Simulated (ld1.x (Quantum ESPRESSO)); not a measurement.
# A TM potential for Ti, from input to tests, part 2 of 2

Task: generate the file, and judge it by its errors in other configurations, its logarithmic derivatives, its ghosts and its cutoff.

ld1.x (Quantum ESPRESSO) 7.5; LDA (PW92), scalar-relativistic. Earlier steps stand in the parts before.

### Step 3. Configuration tests

Ti.test.in

```
 &input
   title='Ti', zed=22., rel=1, dft='PW', iswitch=2,
   config='[Ar] 3d2 4s2 4p0'
 /
 &test
   file_pseudo='Ti.UPF', nconf=10,
   configts(1)='3s2 3p6 3d2 4s2 4p0',
   configts(2)='3s2 3p6 3d2 4s1 4p0',
   configts(3)='3s2 3p6 3d2 4s0 4p0',
   configts(4)='3s2 3p6 3d1 4s0 4p0',
   configts(5)='3s2 3p6 3d2 4s0 4p1',
   configts(6)='3s2 3p6 3d3 4s1 4p0',
   configts(7)='3s2 3p6 3d2 4s1.5 4p0',
   configts(8)='3s2 3p6 3d2 4s1 4p1',
   configts(9)='3s2 3p6 3d2 4s2 4p0', lsdts(9)=1,
   configts(10)='3s2 3p6 3d2 4s1 4p0', lsdts(10)=1
 /
```

The run is started by

```sh
$ ld1.x < Ti.test.in > Ti.test.out
```

Ti.test.out, the pseudopotential blocks, each with the warnings that came before it:

```text
     Warning: n=1, l=0 expected 0 nodes, found 1
     ---------------------- Testing the pseudopotential ----------------------

     Ti
     scalar relativistic calculation

     atomic number is 22.00   valence charge is 12.00
     dft =PW   lsd =0 sic =0 latt =0  beta=0.20 tr2=1.0E-14
     mesh =1177 r(mesh) = 100.37945 xmin = -7.00 dx = 0.01250

     n l     nl             e AE (Ry)        e PS (Ry)    De AE-PS (Ry)
     1 0     3S   1( 2.00)       -4.57657       -4.57657       -0.00000
     2 1     3P   1( 6.00)       -2.85102       -2.85102       -0.00000
     3 2     3D   1( 2.00)       -0.32811       -0.32811        0.00000
     2 0     4S   1( 2.00)       -0.33764       -0.33542       -0.00222
     3 1     4P   1( 0.00)       -0.11286       -0.11090       -0.00195

     eps = 6.2E-15  iter = 18

     Etot =   -1703.448967 Ry,    -851.724484 Ha,  -23176.603900 eV
     Etotps =  -115.142684 Ry,     -57.571342 Ha,   -1566.596030 eV

     Ekin =      43.933353 Ry,      21.966677 Ha,     597.743719 eV
     Encl =    -227.637977 Ry,    -113.818988 Ha,   -3097.172454 eV
     Ehrt =      91.796192 Ry,      45.898096 Ha,    1248.950823 eV
     Ecxc =     -13.592009 Ry,      -6.796005 Ha,    -184.928707 eV
     Epseu=      -9.642244 Ry,      -4.821122 Ha,    -131.189411 eV

     ---------------------- End of pseudopotential test ----------------------

     ---------------------- Testing the pseudopotential ----------------------

     Ti
     [...]
     n l     nl             e AE (Ry)        e PS (Ry)    De AE-PS (Ry)
     1 0     3S   1( 2.00)       -5.11801       -5.12025        0.00224
     2 1     3P   1( 6.00)       -3.39244       -3.39350        0.00105
     3 2     3D   1( 2.00)       -0.85563       -0.85594        0.00030
     2 0     4S   1( 1.00)       -0.77863       -0.77521       -0.00342
     3 1     4P   1( 0.00)       -0.49773       -0.49342       -0.00431

     eps = 2.0E-15  iter = 10

     Etot =   -1702.895596 Ry,    -851.447798 Ha,  -23169.074903 eV
     Etotps =  -114.592128 Ry,     -57.296064 Ha,   -1559.105324 eV
     dEtot_ae =       0.553371 Ry
     dEtot_ps =       0.550557 Ry,   Delta E=       0.002814 Ry

     [...]
     ---------------------- End of pseudopotential test ----------------------

     ---------------------- Testing the pseudopotential ----------------------

     Ti
     [...]
     n l     nl             e AE (Ry)        e PS (Ry)    De AE-PS (Ry)
     1 0     3S   1( 2.00)       -5.75234       -5.76060        0.00826  !
     2 1     3P   1( 6.00)       -4.02536       -4.03019        0.00484
     3 2     3D   1( 2.00)       -1.46463       -1.46704        0.00241
     2 0     4S   1( 0.00)       -1.24427       -1.24021       -0.00406
     3 1     4P   1( 0.00)       -0.90710       -0.89971       -0.00739  !

     eps = 3.7E-15  iter =  8

     Etot =   -1701.881808 Ry,    -850.940904 Ha,  -23155.281614 eV
     Etotps =  -113.582054 Ry,     -56.791027 Ha,   -1545.362576 eV
     dEtot_ae =       1.567159 Ry
     dEtot_ps =       1.560630 Ry,   Delta E=       0.006529 Ry

     [...]
     ---------------------- End of pseudopotential test ----------------------

     ---------------------- Testing the pseudopotential ----------------------

     Ti
     [...]
     n l     nl             e AE (Ry)        e PS (Ry)    De AE-PS (Ry)
     1 0     3S   1( 2.00)       -6.96396       -6.95661       -0.00735  !
     2 1     3P   1( 6.00)       -5.21284       -5.19837       -0.01447  !
     3 2     3D   1( 1.00)       -2.56794       -2.54003       -0.02791  !
     2 0     4S   1( 0.00)       -1.93307       -1.93219       -0.00088
     3 1     4P   1( 0.00)       -1.52050       -1.50826       -0.01223  !

     eps = 9.2E-15  iter =  8

     Etot =   -1699.883134 Ry,    -849.941567 Ha,  -23128.088273 eV
     Etotps =  -111.592406 Ry,     -55.796203 Ha,   -1518.292031 eV
     dEtot_ae =       3.565833 Ry
     dEtot_ps =       3.550278 Ry,   Delta E=       0.015554 Ry

     [...]
     ---------------------- End of pseudopotential test ----------------------

     ---------------------- Testing the pseudopotential ----------------------

     Ti
     [...]
     n l     nl             e AE (Ry)        e PS (Ry)    De AE-PS (Ry)
     1 0     3S   1( 2.00)       -5.20720       -5.21664        0.00944  !
     2 1     3P   1( 6.00)       -3.48091       -3.48767        0.00676  !
     3 2     3D   1( 2.00)       -0.93610       -0.94034        0.00424
     2 0     4S   1( 0.00)       -0.82777       -0.82590       -0.00187
     3 1     4P   1( 1.00)       -0.54264       -0.53931       -0.00333

     eps = 2.7E-15  iter = 11

     Etot =   -1702.612905 Ry,    -851.306452 Ha,  -23165.228689 eV
     Etotps =  -114.308274 Ry,     -57.154137 Ha,   -1555.243292 eV
     dEtot_ae =       0.836063 Ry
     dEtot_ps =       0.834411 Ry,   Delta E=       0.001652 Ry

     [...]
     ---------------------- End of pseudopotential test ----------------------

     ---------------------- Testing the pseudopotential ----------------------

     Ti
     [...]
     n l     nl             e AE (Ry)        e PS (Ry)    De AE-PS (Ry)
     1 0     3S   1( 2.00)       -4.33189       -4.33229        0.00040
     2 1     3P   1( 6.00)       -2.61708       -2.61635       -0.00073
     3 2     3D   1( 3.00)       -0.15339       -0.15377        0.00038
     2 0     4S   1( 1.00)       -0.28476       -0.28062       -0.00414
     3 1     4P   1( 0.00)       -0.08754       -0.08521       -0.00232

     eps = 6.7E-15  iter = 16

     Etot =   -1703.371520 Ry,    -851.685760 Ha,  -23175.550170 eV
     Etotps =  -115.069313 Ry,     -57.534657 Ha,   -1565.597767 eV
     dEtot_ae =       0.077448 Ry
     dEtot_ps =       0.073371 Ry,   Delta E=       0.004077 Ry

     [...]
     ---------------------- End of pseudopotential test ----------------------

     ---------------------- Testing the pseudopotential ----------------------

     Ti
     [...]
     n l     nl             e AE (Ry)        e PS (Ry)    De AE-PS (Ry)
     1 0     3S   1( 2.00)       -4.83388       -4.83464        0.00075
     2 1     3P   1( 6.00)       -3.10847       -3.10875        0.00028
     3 2     3D   1( 2.00)       -0.57974       -0.57975        0.00001
     2 0     4S   1( 1.50)       -0.55105       -0.54818       -0.00287
     3 1     4P   1( 0.00)       -0.29702       -0.29393       -0.00309

     eps = 6.3E-15  iter = 13

     Etot =   -1703.227504 Ry,    -851.613752 Ha,  -23173.590740 eV
     Etotps =  -114.922483 Ry,     -57.461242 Ha,   -1563.600038 eV
     dEtot_ae =       0.221463 Ry
     dEtot_ps =       0.220201 Ry,   Delta E=       0.001262 Ry

     [...]
     ---------------------- End of pseudopotential test ----------------------

     ---------------------- Testing the pseudopotential ----------------------

     Ti
     [...]
     n l     nl             e AE (Ry)        e PS (Ry)    De AE-PS (Ry)
     1 0     3S   1( 2.00)       -4.67521       -4.68009        0.00488
     2 1     3P   1( 6.00)       -2.94940       -2.95318        0.00378
     3 2     3D   1( 2.00)       -0.41892       -0.42153        0.00261
     2 0     4S   1( 1.00)       -0.39494       -0.39361       -0.00133
     3 1     4P   1( 1.00)       -0.15856       -0.15699       -0.00157

     eps = 9.0E-15  iter = 15

     Etot =   -1703.218623 Ry,    -851.609312 Ha,  -23173.469912 eV
     Etotps =  -114.912366 Ry,     -57.456183 Ha,   -1563.462388 eV
     dEtot_ae =       0.230344 Ry
     dEtot_ps =       0.230318 Ry,   Delta E=       0.000025 Ry

     [...]
     ---------------------- End of pseudopotential test ----------------------

     ---------------------- Testing the pseudopotential ----------------------

     Ti
     [...]
     n l     nl             e AE (Ry)        e PS (Ry)    De AE-PS (Ry)
     1 0     3S   1( 1.00)       -4.62038       -4.61567       -0.00471
     2 1     3P   1( 3.00)       -2.89457       -2.89680        0.00223
     3 2     3D   1( 2.00)       -0.36724       -0.37134        0.00411
     2 0     4S   1( 1.00)       -0.35297       -0.34963       -0.00334
     3 1     4P   1( 0.00)       -0.12020       -0.11780       -0.00240
     1 0     3S   2( 1.00)       -4.49866       -4.49923        0.00057
     2 1     3P   2( 3.00)       -2.77475       -2.76816       -0.00659  !
     3 2     3D   2( 0.00)       -0.26406       -0.25712       -0.00694  !
     2 0     4S   2( 1.00)       -0.31634       -0.31441       -0.00193
     3 1     4P   2( 0.00)       -0.10366       -0.10191       -0.00174

     eps = 6.9E-15  iter = 12

     Etot =   -1703.500686 Ry,    -851.750343 Ha,  -23177.307573 eV
     Etotps =  -115.199966 Ry,     -57.599983 Ha,   -1567.375386 eV
     dEtot_ae =      -0.051719 Ry
     dEtot_ps =      -0.057282 Ry,   Delta E=       0.005563 Ry

     [...]
     ---------------------- End of pseudopotential test ----------------------

     ---------------------- Testing the pseudopotential ----------------------

     Ti
     [...]
     n l     nl             e AE (Ry)        e PS (Ry)    De AE-PS (Ry)
     1 0     3S   1( 1.00)       -5.16604       -5.16489       -0.00115
     2 1     3P   1( 3.00)       -3.44050       -3.44403        0.00353
     3 2     3D   1( 2.00)       -0.90454       -0.90874        0.00420
     2 0     4S   1( 1.00)       -0.81772       -0.81319       -0.00454
     3 1     4P   1( 0.00)       -0.52685       -0.52187       -0.00498
     1 0     3S   2( 1.00)       -5.03334       -5.03436        0.00102
     2 1     3P   2( 3.00)       -3.30767       -3.30167       -0.00600  !
     3 2     3D   2( 0.00)       -0.76804       -0.76094       -0.00709  !
     2 0     4S   2( 0.00)       -0.69665       -0.69368       -0.00298
     3 1     4P   2( 0.00)       -0.43187       -0.42803       -0.00383

     eps = 9.1E-15  iter = 15

     Etot =   -1702.990897 Ry,    -851.495448 Ha,  -23170.371534 eV
     Etotps =  -114.692614 Ry,     -57.346307 Ha,   -1560.472506 eV
     dEtot_ae =       0.458070 Ry
     dEtot_ps =       0.450071 Ry,   Delta E=       0.008000 Ry

     [...]
     ---------------------- End of pseudopotential test ----------------------
```

Energies count from the reference configuration 3s2 3p6 3d2 4s2 4p0; the error is all-electron less pseudo. Spin-polarised rows fill open shells by Hund's rule and count from the unpolarised reference.

| valence configuration | charge | ΔE all-electron (eV) | error AE − PS (meV) |
| --- | --- | --- | --- |
| 3s2 3p6 3d2 4s1 4p0 | +1 | 7.529 | +38 |
| 3s2 3p6 3d2 4s0 4p0 | +2 | 21.322 | +89 |
| 3s2 3p6 3d1 4s0 4p0 | +3 | 48.516 | +212 |
| 3s2 3p6 3d2 4s0 4p1 | +1 | 11.375 | +22 |
| 3s2 3p6 3d3 4s1 4p0 | 0 | 1.054 | +55 |
| 3s2 3p6 3d2 4s1.5 4p0 | +0.5 | 3.013 | +17 |
| 3s2 3p6 3d2 4s1 4p1 | 0 | 3.134 | +0.3 |
| 3s2 3p6 3d2 4s2 4p0 (spin-polarised) | 0 | -0.704 | +76 |
| 3s2 3p6 3d2 4s1 4p0 (spin-polarised) | +1 | 6.232 | +109 |

### Step 4. Logarithmic derivatives

Taken from the files of the generation run. The phase is arctan(r·u′/u) with u = r·R, unwrapped, with energies in Ry. A pole is an energy at which the radial function vanishes at the test radius. The pseudo phase is shifted by a multiple of π to meet the all-electron one at the reference energy. Levels narrower than the energy grid can be missing from the poles. The last column is the largest difference on the grid between −1 and +1 Ry.

| channel | radius (bohr) | reference (Ry) | poles AE | poles PS | window around the reference with phases within 0.05 rad (Ry) | largest difference near zero (rad) |
| --- | --- | --- | --- | --- | --- | --- |
| s | 2.50 | -4.58 | -4.54, 2.88 | -4.54, 2.77 | below 4.9 | 0.016 |
| p | 2.50 | -2.85 | -2.76, 3.83 | -2.76, 3.98 | below 0.5 | 0.078 |
| d | 2.50 | -0.33 | 0.02 | 0.02 | below 1.2 | 0.021 |

Phases (rad) along the scan:

```tsv
E (Ry)	p AE	p PS	s AE	s PS
-7.00	1.410	1.410	1.403	1.403
-6.48	1.402	1.402	1.394	1.394
-5.96	1.393	1.393	1.383	1.383
-5.44	1.383	1.383	1.365	1.365
-4.92	1.369	1.369	1.319	1.319
-4.40	1.352	1.352	-1.704	-1.704
-3.88	1.324	1.324	-1.776	-1.775
-3.36	1.258	1.258	-1.806	-1.806
-2.84	-1.367	-1.367	-1.839	-1.838
-2.32	-1.768	-1.768	-1.880	-1.879
-1.80	-1.834	-1.833	-1.941	-1.940
-1.28	-1.895	-1.893	-2.042	-2.039
-0.76	-1.980	-1.976	-2.244	-2.238
-0.24	-2.129	-2.120	-2.761	-2.746
0.28	-2.465	-2.435	-3.741	-3.732
0.80	-3.291	-3.213	-4.280	-4.281
1.32	-4.082	-4.032	-4.491	-4.495
1.84	-4.397	-4.371	-4.597	-4.603
2.36	-4.539	-4.523	-4.664	-4.671
2.88	-4.621	-4.608	-4.713	-4.722
3.40	-4.677	-4.665	-4.753	-4.766
3.92	-4.720	-4.708	-4.790	-4.810
4.44	-4.757	-4.744	-4.828	-4.860
4.96	-4.793	-4.778	-4.873	-4.928
```

### Step 5. Cutoff and ghost test in a Bessel basis

This step uses the generator's waves and projectors in a separate script. Basis: spherical Bessel functions vanishing at 20 bohr, q² up to the cutoff; potential fixed at the reference.

All-electron valence levels (Ry): 3s -4.5766, 4s -0.3376, 3p -2.8510, 4p -0.1129, 3d -0.3281. The lowest levels of each channel (Ry) by cutoff; the last column sums, over occupied levels, occupation times the distance from the level at 400 Ry. A positive value at high cutoff is not a bound level.

```tsv
cutoff (Ry)	s #1	s #2	p #1	p #2	d #1	f #1	Σ f·Δε (mRy)
8	-4.4602	-0.3182	-1.7116	-0.0556	0.0329	0.1060	7825.9
12	-4.5648	-0.3334	-2.2711	-0.0812	0.0225	0.1060	4208.4
18	-4.5757	-0.3354	-2.6889	-0.1016	-0.0450	0.1060	1541.2
21	-4.5757	-0.3354	-2.7688	-0.1059	-0.1100	0.1060	931.8
30	-4.5763	-0.3355	-2.8463	-0.1105	-0.2668	0.1060	151.8
40	-4.5766	-0.3355	-2.8506	-0.1109	-0.3239	0.1060	11.2
45	-4.5766	-0.3355	-2.8506	-0.1109	-0.3268	0.1060	5.0
50	-4.5766	-0.3355	-2.8507	-0.1109	-0.3279	0.1060	2.5
55	-4.5766	-0.3355	-2.8508	-0.1109	-0.3280	0.1060	1.7
70	-4.5766	-0.3355	-2.8510	-0.1109	-0.3281	0.1060	0.5
90	-4.5766	-0.3355	-2.8510	-0.1109	-0.3281	0.1060	0.0
400	-4.5766	-0.3355	-2.8510	-0.1109	-0.3282	0.1060	0.0
```

The sum stays within 10 mRy from 45 Ry and within 1 mRy from 70 Ry. The sum leaves out empty levels, which can need more. Ghost test: no level below the all-electron spectrum of its channel (s, p, d, f tested).

### Step 6. What came out

The summary covers parts 1 to 2.

| quantity | value |
| --- | --- |
| cutoffs for 10 and 1 mRy, occupied levels | 45 Ry and 70 Ry |
| bound ghosts | none found |
| largest miss of a reference level | 30 meV (4s) |
| largest test error (AE − PS), unpolarised tests | +212 meV, for 3s2 3p6 3d1 4s0 4p0 |
| largest phase difference near zero energy, channels read | 0.078 rad |

**Reading.** Already in the reference configuration the 4s level is off by 30 meV; it has no partial wave or projector of its own. The worst unpolarised test, 3s2 3p6 3d1 4s0 4p0, is off by 212 meV on 48.5 eV; by total energies transferability rates as poor. That test lies far up in energy; among those under 40 eV, nearer to bonding, the largest error is 89 meV. It counts as of middling hardness, with 45 Ry needed at the looser tolerance. The slowest occupied level is 3d: taken alone it needs 50 Ry to come within 1 mRy, against 35 Ry for 3p. No bound ghost shows below the valence levels. Near zero energy the largest phase difference among the channels read is 0.08 rad, in the p channel. These are tests on the free atom; a crystal test is still owed.

Time and hardware: the calculation behind this took 1.7 s on one thread of Arm Neoverse V2. The machine was shared, so the time is rough.
